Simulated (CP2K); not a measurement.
**CH3AlBr2F− (SMILES F[CH](Br)[AlH2-][Br]): MNDO**

What is the energy difference between two shapes of CH3AlBr2F− at MNDO? 

Program for the calculation: CP2K 2026.2.

4 further runs of the same task are left out: 4 set aside as unsound or not needed.

## 1. The structure to begin with

CH3AlBr2F− has 8 atoms, charge -1, and is taken as a singlet. As SMILES, `F[CH](Br)[AlH2-][Br]`. Geometry: a GFN2-xTB relaxation, a rough one for these elements and not checked as a minimum. This is one conformer, not always the lowest.

Bond lengths: F1–C2 1.382 Å, C2–Br3 1.997 Å, C2–Al4 2.096 Å, Al4–Br5 2.299 Å, C2–H6 1.105 Å, Al4–H7 1.574 Å, Al4–H8 1.573 Å. Some angles: F1–C2–Br3 106.0°, F1–C2–Al4 118.6°, Br3–C2–Al4 96.2°, C2–Al4–Br5 102.8°, F1–C2–H6 104.7°, Br3–C2–H6 102.4°, Al4–C2–H6 125.4°, C2–Al4–H7 105.4°, C2–Al4–H8 112.9°, Br5–Al4–H7 111.0°.

## 2. Energy and forces at MNDO

Contents of gas.inp:

```
&GLOBAL
   PROJECT_NAME gas
   RUN_TYPE ENERGY_FORCE
   PRINT_LEVEL MEDIUM
&END GLOBAL
&FORCE_EVAL
   METHOD Quickstep
   &DFT
      CHARGE -1
      MULTIPLICITY 1
      &QS
         METHOD MNDO
         EPS_DEFAULT 1.0E-10
         &SE
            &COULOMB
               CUTOFF [angstrom] 50
               RC_RANGE [angstrom] 0
            &END COULOMB
            &EXCHANGE
               CUTOFF [angstrom] 50
               RC_RANGE [angstrom] 0
            &END EXCHANGE
         &END SE
      &END QS
      &POISSON
         PERIODIC NONE
         POISSON_SOLVER ANALYTIC
      &END POISSON
      &SCF
         SCF_GUESS ATOMIC
         EPS_SCF 1.0E-06
         MAX_SCF 40
         &OT ON
            MINIMIZER DIIS
            PRECONDITIONER FULL_ALL
         &END OT
         &OUTER_SCF
            EPS_SCF 1.0E-06
            MAX_SCF 10
         &END OUTER_SCF
      &END SCF
      &PRINT
         &MOMENTS
            PERIODIC F
            REFERENCE COM
            MAX_MOMENT 1
         &END MOMENTS
         &MO_CUBES
            NLUMO 5
            NHOMO -1
            WRITE_CUBE F
         &END MO_CUBES
         &HIRSHFELD OFF
         &END HIRSHFELD
      &END PRINT
   &END DFT
   &SUBSYS
      &CELL
         ABC [angstrom] 13.9 13.1 14.2
         PERIODIC NONE
      &END CELL
      &COORD
         UNIT bohr
         F      2.3409549    -2.2510418     2.5097831
         C      1.5889762    -0.1074120     1.2215001
         Br    -0.2823440     2.0075128     3.7238376
         Al    -1.3750781    -0.4044203    -1.3901392
         Br    -0.5794845     2.8711365    -4.1306012
         H      3.3466105     0.9841694     0.9362081
         H     -0.9874575    -3.0333884    -2.7270449
         H     -4.0521775    -0.0665751    -0.1435436
      &END COORD
      &TOPOLOGY
         &CENTER_COORDINATES
         &END CENTER_COORDINATES
      &END TOPOLOGY
   &END SUBSYS
   &PRINT
      &FORCES ON
      &END FORCES
   &END PRINT
&END FORCE_EVAL
```

Started as:

```console
$ OMP_NUM_THREADS=1 cp2k.psmp gas.inp > gas.out
```

Standard output:

```text
CP2K| version string:                                       CP2K version 2026.2
[...]
 GLOBAL| Method name                                                        CP2K
[...]
 GLOBAL| Run type                                                   ENERGY_FORCE
[...]
                             - Atoms:                                          8
[...]
                             - Spherical basis functions:                     23
[...]
 Number of electrons:                                                         32
[...]
     1 OT DIIS     0.15E+00    0.0     0.24876210       -47.6108741223 -4.76E+01
[...]
     8 OT DIIS     0.15E+00    0.0     0.00000032       -51.3171297166 -2.11E-10
  *** SCF run converged in     8 steps ***
  Core-core repulsion energy [eV]:                           1886.41681683926276
  Core Hamiltonian energy [eV]:                             -2357.37836192932582
  Two-electron integral energy [eV]:                        -1850.89714009270938
  Electronic energy [eV]:                                   -3282.82693197568051
  Total energy [eV]:                                        -1396.41011513641774
  Atomic reference energy [eV]:                              1391.52360211460018
  Heat of formation [kcal/mol]:                              -112.68567619888630
[...]
 SE_DIPOLE| Moment [Debye]         -1.77695599      -2.19112318      -1.48471254
 SE_DIPOLE| Derivative [a.u.]       0.00000000       0.00000000       0.00000000
 *** WARNING in qs_scf_post_se.F:140 :: Printing of MO cube files not ***
 *** implemented for Semi-Empirical method.                           ***
 ENERGY| Total FORCE_EVAL ( QS ) energy [hartree]            -51.317129716657668
 FORCES| Atomic forces [hartree/bohr]
 FORCES|   Atom     x               y               z               |f|
 FORCES|      1 -1.44852100E-02  3.32150179E-02 -2.84333298E-02   4.60598846E-02
 FORCES|      2 -3.06441431E-02 -4.02457010E-02  2.48357277E-02   5.63524030E-02
 FORCES|      3  9.82201152E-03 -9.24733495E-04 -2.62209707E-03   1.02079594E-02
 FORCES|      4  1.12272311E-02 -2.40076929E-02  2.02327278E-02   3.33434148E-02
 FORCES|      5 -1.30456816E-03 -3.12889418E-03 -3.80212557E-05   3.39018031E-03
 FORCES|      6 -1.46353801E-03  7.52612798E-03 -1.10582790E-02   1.34562283E-02
 FORCES|      7 -5.89084425E-03  3.23690118E-02  1.36752035E-02   3.56295687E-02
 FORCES|      8  3.27390608E-02 -4.80313614E-03 -1.65919319E-02   3.70163265E-02
 FORCES| Sum    -1.66533454E-16  7.49400542E-16 -1.66533454E-16
 FORCES| Total atomic force                                       7.85536730E-16
[...]
```

Wall time 1.4 s (1 thread of Intel Xeon Platinum 8488C (Sapphire Rapids), shared host); peak memory 0.19 GiB.

## 3. The distorted shape at the same level

Contents of job.inp:

```
&GLOBAL
 PROJECT_NAME job
 RUN_TYPE ENERGY_FORCE
 PRINT_LEVEL MEDIUM
&END GLOBAL

&FORCE_EVAL
 METHOD Quickstep
 &DFT
  CHARGE -1
  MULTIPLICITY 1
  &QS
   METHOD MNDO
   EPS_DEFAULT 1.0E-10
   &SE
    &COULOMB
     CUTOFF [angstrom] 50
     RC_RANGE [angstrom] 0
    &END COULOMB
    &EXCHANGE
     CUTOFF [angstrom] 50
     RC_RANGE [angstrom] 0
    &END EXCHANGE
   &END SE
  &END QS
  &POISSON
   PERIODIC NONE
   POISSON_SOLVER ANALYTIC
  &END POISSON
  &SCF
   SCF_GUESS ATOMIC
   EPS_SCF 1.0E-06
   MAX_SCF 40
   &OT ON
    MINIMIZER DIIS
    PRECONDITIONER FULL_ALL
   &END OT
   &OUTER_SCF
    EPS_SCF 1.0E-06
    MAX_SCF 10
   &END OUTER_SCF
  &END SCF
  &PRINT
   &MOMENTS
    PERIODIC F
    REFERENCE COM
    MAX_MOMENT 1
   &END MOMENTS
   &MO_CUBES
    NLUMO 5
    NHOMO -1
    WRITE_CUBE F
   &END MO_CUBES
   &HIRSHFELD OFF
   &END HIRSHFELD
  &END PRINT
 &END DFT
 &SUBSYS
  &CELL
   ABC [angstrom] 13.9 13.1 14.2
   PERIODIC NONE
  &END CELL
  &COORD
   UNIT bohr
   F      2.3484855    -2.3156118     2.5528405
   C      1.5734389    -0.0648176     1.2035760
   Br    -0.3611815     1.9921379     3.7395337
   Al    -1.3560845    -0.4108624    -1.4321875
   Br    -0.5282276     2.8663139    -4.1551638
   H      3.3734522     0.9409551     0.9267481
   H     -0.9226342    -3.0416597    -2.7367524
   H     -4.0753777    -0.0613726    -0.1586690
  &END COORD
  &TOPOLOGY
   &CENTER_COORDINATES
   &END CENTER_COORDINATES
  &END TOPOLOGY
 &END SUBSYS
 &PRINT
  &FORCES ON
  &END FORCES
 &END PRINT
&END FORCE_EVAL
```

Started as:

```console
$ OMP_NUM_THREADS=1 cp2k.psmp -i job.inp -o job.out
```

Standard output:

```text
CP2K| version string:                                       CP2K version 2026.2
[...]
 GLOBAL| Method name                                                        CP2K
[...]
 GLOBAL| Run type                                                   ENERGY_FORCE
[...]
                             - Atoms:                                          8
[...]
                             - Spherical basis functions:                     23
[...]
 Number of electrons:                                                         32
[...]
     1 OT DIIS     0.15E+00    0.0     0.24961254       -47.6696207272 -4.77E+01
[...]
     8 OT DIIS     0.15E+00    0.0     0.00000045       -51.3051523758 -4.16E-10
  *** SCF run converged in     8 steps ***
  Core-core repulsion energy [eV]:                           1869.04776975892423
  Core Hamiltonian energy [eV]:                             -2357.47870652304346
  Two-electron integral energy [eV]:                        -1815.30651670404563
  Electronic energy [eV]:                                   -3265.13196487506639
  Total energy [eV]:                                        -1396.08419511614193
  Atomic reference energy [eV]:                              1391.52360211460018
  Heat of formation [kcal/mol]:                              -105.16978138645922
[...]
 SE_DIPOLE| Moment [Debye]         -1.62989179      -2.46206291      -1.32579927
 SE_DIPOLE| Derivative [a.u.]       0.00000000       0.00000000       0.00000000
 *** WARNING in qs_scf_post_se.F:140 :: Printing of MO cube files not ***
 *** implemented for Semi-Empirical method.                           ***
 ENERGY| Total FORCE_EVAL ( QS ) energy [hartree]            -51.305152375783500
 FORCES| Atomic forces [hartree/bohr]
 FORCES|   Atom     x               y               z               |f|
 FORCES|      1 -2.93981979E-02  7.57555450E-02 -5.18174186E-02   9.63753159E-02
 FORCES|      2 -2.16635740E-02 -8.08470164E-02  5.02609533E-02   9.76304969E-02
 FORCES|      3  1.66017522E-02 -5.53930602E-03 -8.83116613E-03   1.96033564E-02
 FORCES|      4  8.85224294E-03 -2.28388506E-02  2.54196688E-02   3.53006354E-02
 FORCES|      5 -1.50204531E-03 -2.94589162E-03 -3.13414807E-04   3.32154277E-03
 FORCES|      6 -2.65449108E-03  9.71472684E-03 -8.29418824E-03   1.30466777E-02
 FORCES|      7 -6.90302269E-03  3.22483383E-02  1.28969125E-02   3.54109785E-02
 FORCES|      8  3.66673358E-02 -5.54754562E-03 -1.93213469E-02   4.18160642E-02
 FORCES| Sum    -3.05311332E-16  1.38777878E-17 -1.66533454E-16
 FORCES| Total atomic force                                       3.48053148E-16
[...]
```

Run time: 1.6 s. Hardware: 1 thread of Intel Xeon Platinum 8488C (Sapphire Rapids), shared host; peak memory 0.19 GiB.

## 4. Results

At MNDO:

```
                                                  quantity            value
                                 first shape: total energy     -51.31713 Eh
    first shape: heat of formation at this unrelaxed shape  -112.7 kcal/mol
                     first shape: largest force on an atom       2.898 eV/Å
                             distorted shape: total energy     -51.30515 Eh
distorted shape: heat of formation at this unrelaxed shape  -105.2 kcal/mol
                 distorted shape: largest force on an atom       5.020 eV/Å
                    energy change with the atoms displaced         0.326 eV
```

In words: With the atoms displaced the energy rises by 0.33 eV (31.4 kJ/mol). The first shape isn't relaxed at this level, so the change isn't measured from a minimum. The largest force (first shape) is 2.90 eV/Å: the shape isn't a stationary point for this species at this level.
